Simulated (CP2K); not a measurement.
# AlCNF2 (SMILES N#[C][Al]([F])[F]): GFN2-xTB

What is the vertical electron affinity of AlCNF2 at GFN2-xTB? 

The results are computed with CP2K 2026.2.

4 further runs of the same task are left out: 1 that didn't finish, 3 set aside as unsound or not needed.

**1. The structure to begin with**

AlCNF2 has 5 atoms, charge 0, and is taken as a singlet. As SMILES, `N#[C][Al]([F])[F]`. Geometry: relaxed at PBE0-D4/def2-TZVP.

Bond lengths: N1–C2 1.152 Å, C2–Al3 1.905 Å, Al3–F4 1.627 Å, Al3–F5 1.627 Å. Angles: N1–C2–Al3 180.0°, C2–Al3–F4 119.3°, C2–Al3–F5 119.3°, F4–Al3–F5 121.5°.

**2. Energy and gradient at GFN2-xTB**

Contents of calc.inp:

```
&GLOBAL
   PROJECT calc
   RUN_TYPE ENERGY_FORCE
   PRINT_LEVEL MEDIUM
&END GLOBAL
&FORCE_EVAL
   METHOD QUICKSTEP
   &DFT
      ! Quickstep
      &QS
         METHOD XTB
         EPS_DEFAULT 1.0E-10
         &XTB
            GFN_TYPE TBLITE
            &TBLITE
               METHOD GFN2
            &END TBLITE
            CHECK_ATOMIC_CHARGES F
         &END XTB
      &END QS
      ! isolated system
      &POISSON
         PERIODIC NONE
         POISSON_SOLVER ANALYTIC
      &END POISSON
      ! SCF settings
      &SCF
         SCF_GUESS ATOMIC
         EPS_SCF 1.0E-07
         MAX_SCF 150
         ADDED_MOS 2
         &DIAGONALIZATION
            ALGORITHM STANDARD
         &END DIAGONALIZATION
         &MIXING
            METHOD DIRECT_P_MIXING
            ALPHA 0.4
         &END MIXING
         &SMEAR ON
            METHOD FERMI_DIRAC
            ELECTRONIC_TEMPERATURE [K] 300
         &END SMEAR
      &END SCF
      &PRINT
         &MOMENTS
            PERIODIC F
            REFERENCE COM
            MAX_MOMENT 1
         &END MOMENTS
         &MO ON
            ENERGIES T
            OCCUPATION_NUMBERS T
            NDIGITS 6
            &EACH
               QS_SCF 0
            &END EACH
            ADD_LAST NUMERIC
         &END MO
         &HIRSHFELD OFF
         &END HIRSHFELD
      &END PRINT
   &END DFT
   ! structure
   &SUBSYS
      &CELL
         ABC 19.2 19.2 18.4
         PERIODIC NONE
      &END CELL
      &COORD
         N      1.528500    -1.248600     1.351800
         C      0.794100    -0.651900     0.694100
         Al    -0.419700     0.334400    -0.393100
         F     -1.703400    -0.425200    -1.042500
         F     -0.149600     1.917700    -0.651800
      &END COORD
      &TOPOLOGY
         &CENTER_COORDINATES
         &END CENTER_COORDINATES
      &END TOPOLOGY
   &END SUBSYS
   &PRINT
      &FORCES ON
      &END FORCES
   &END PRINT
&END FORCE_EVAL
```

Run with:

```console
$ OMP_NUM_THREADS=1 cp2k.psmp calc.inp > calc.out
```

Log:

```text
CP2K| version string:                                       CP2K version 2026.2
[...]
 GLOBAL| Method name                                                        CP2K
[...]
 GLOBAL| Run type                                                   ENERGY_FORCE
[...]
                             - Atoms:                                          5
[...]
                             - Spherical basis functions:                     25
[...]
 Number of electrons:                                                         26
[...]
  *** SCF run converged in    20 steps ***
[...]
  Fermi energy:                                                -0.33463684032499
[...]
 TB_DIPOLE| Moment [Debye]          0.11050984      -0.08999049       0.09929800
 TB_DIPOLE| Derivative [a.u.]       0.00000000       0.00000000       0.00000000
[...]
 ENERGY| Total FORCE_EVAL ( QS ) energy [hartree]            -15.705054990166486
 FORCES| Atomic forces [hartree/bohr]
 FORCES|   Atom     x               y               z               |f|
 FORCES|      1 -9.35634077E-03  7.60131396E-03 -8.37821958E-03   1.46804513E-02
 FORCES|      2  1.91882649E-02 -1.55900258E-02  1.71856217E-02   3.01095335E-02
 FORCES|      3 -6.24512997E-03  5.09699158E-03 -5.60401566E-03   9.81763530E-03
 FORCES|      4 -4.78930121E-03 -3.06398777E-03 -2.35709915E-03   6.15478217E-03
 FORCES|      5  1.20250705E-03  5.95570804E-03 -8.46287338E-04   6.13454837E-03
 FORCES| Sum     3.27429056E-17  3.38271078E-17 -1.01372903E-16
 FORCES| Total atomic force                                       1.11771358E-16
[...]
```

It took 0.44 s on 1 thread of Arm Neoverse N1, shared host; peak memory 0.14 GiB.

**3. The doublet anion at the same level**

Contents of run.inp:

```
&GLOBAL
 PROJECT run
 RUN_TYPE ENERGY_FORCE
 PRINT_LEVEL MEDIUM
&END GLOBAL
&FORCE_EVAL
 METHOD QS
 &DFT
  CHARGE -1
  MULTIPLICITY 2
  UKS T
  ! Quickstep
  &QS
   METHOD XTB
   EPS_DEFAULT 1.0E-10
   &XTB
    GFN_TYPE TBLITE
    &TBLITE
     METHOD GFN2
    &END TBLITE
    CHECK_ATOMIC_CHARGES F
   &END XTB
  &END QS
  &POISSON
   PERIODIC NONE
   POISSON_SOLVER ANALYTIC
  &END POISSON
  &SCF
   SCF_GUESS ATOMIC
   EPS_SCF 1.0E-07
   MAX_SCF 150
   ADDED_MOS 4
   &DIAGONALIZATION
    ALGORITHM STANDARD
   &END DIAGONALIZATION
   &MIXING
    METHOD DIRECT_P_MIXING
    ALPHA 0.4
   &END MIXING
   &SMEAR ON
    METHOD FERMI_DIRAC
    ELECTRONIC_TEMPERATURE [K] 300
   &END SMEAR
  &END SCF
  &PRINT
   &MOMENTS
    PERIODIC F
    REFERENCE COM
    MAX_MOMENT 1
   &END MOMENTS
   &MO ON
    ENERGIES T
    OCCUPATION_NUMBERS T
    NDIGITS 6
    &EACH
     QS_SCF 0
    &END EACH
    ADD_LAST NUMERIC
   &END MO
   &HIRSHFELD OFF
   &END HIRSHFELD
  &END PRINT
 &END DFT
 ! structure
 &SUBSYS
  ! box in angstrom
  &CELL
   ABC 19.2 19.2 18.4
   PERIODIC NONE
  &END CELL
  &COORD
   N      1.528500    -1.248600     1.351800
   C      0.794100    -0.651900     0.694100
   Al    -0.419700     0.334400    -0.393100
   F     -1.703400    -0.425200    -1.042500
   F     -0.149600     1.917700    -0.651800
  &END COORD
  &TOPOLOGY
   &CENTER_COORDINATES
   &END CENTER_COORDINATES
  &END TOPOLOGY
 &END SUBSYS
 &PRINT
  &FORCES ON
  &END FORCES
 &END PRINT
&END FORCE_EVAL
```

Run with:

```console
$ OMP_NUM_THREADS=1 cp2k.psmp run.inp > run.out
```

Log:

```text
CP2K| version string:                                       CP2K version 2026.2
[...]
 GLOBAL| Method name                                                        CP2K
[...]
 GLOBAL| Run type                                                   ENERGY_FORCE
[...]
                             - Atoms:                                          5
[...]
                             - Spherical basis functions:                     25
[...]
 Number of electrons:                                                         14
[...]
  *** SCF run converged in    28 steps ***
[...]
  Fermi energy:                                                -0.04371268844865
[...]
 TB_DIPOLE| Moment [Debye]         -0.80238942       0.65172289      -0.71836788
 TB_DIPOLE| Derivative [a.u.]       0.00000000       0.00000000       0.00000000
[...]
 ENERGY| Total FORCE_EVAL ( QS ) energy [hartree]            -15.878969265201137
 FORCES| Atomic forces [hartree/bohr]
 FORCES|   Atom     x               y               z               |f|
 FORCES|      1  1.78495855E-02 -1.44969986E-02  1.59749027E-02   2.79994319E-02
 FORCES|      2  1.22891392E-02 -9.99827051E-03  1.10266130E-02   1.93021902E-02
 FORCES|      3 -9.66533350E-04  8.09852010E-04 -8.70194079E-04   1.53208509E-03
 FORCES|      4 -3.72115705E-02 -2.22676719E-02 -1.87563149E-02   4.72477464E-02
 FORCES|      5  8.03937921E-03  4.59530890E-02 -7.37500668E-03   4.72303793E-02
 FORCES| Sum    -1.73472348E-17  0.00000000E+00  7.02563008E-17
 FORCES| Total atomic force                                       7.23662515E-17
[...]
```

Run time: 0.5 s. Hardware: 1 thread of Arm Neoverse N1, shared host; peak memory 0.14 GiB.

**4. Outcome**

Level: GFN2-xTB.

| quantity | value |
| --- | --- |
| singlet AlCNF2: total energy | -15.70505 Eh |
| singlet AlCNF2: dipole moment (from atomic charges alone) | 0.17 D |
| singlet AlCNF2: HOMO energy | -12.36 eV |
| singlet AlCNF2: LUMO energy | -8.21 eV |
| singlet AlCNF2: HOMO–LUMO gap | 4.15 eV |
| singlet AlCNF2: largest force on an atom | 1.548 eV/Å |
| doublet anion: total energy | -15.87897 Eh |
| doublet anion: HOMO energy (highest over α and β) | -1.25 eV |
| doublet anion: LUMO energy (lowest over α and β) | -1.13 eV |
| doublet anion: largest force on an atom | 2.430 eV/Å |
| vertical electron affinity (to the doublet anion) | 4.732 eV |

At fixed nuclei the extra electron is bound by 4.73 eV (109 kcal/mol). The largest force (singlet AlCNF2) is 1.55 eV/Å: the shape isn't a stationary point for this species at this level. A minimal valence basis can't be trusted even for the sign of an electron affinity. No empirical shift is applied, and without it xTB methods put this difference several eV too high. The dipole (singlet AlCNF2) comes from point charges on the atoms alone, without atomic dipoles, so it is partial.
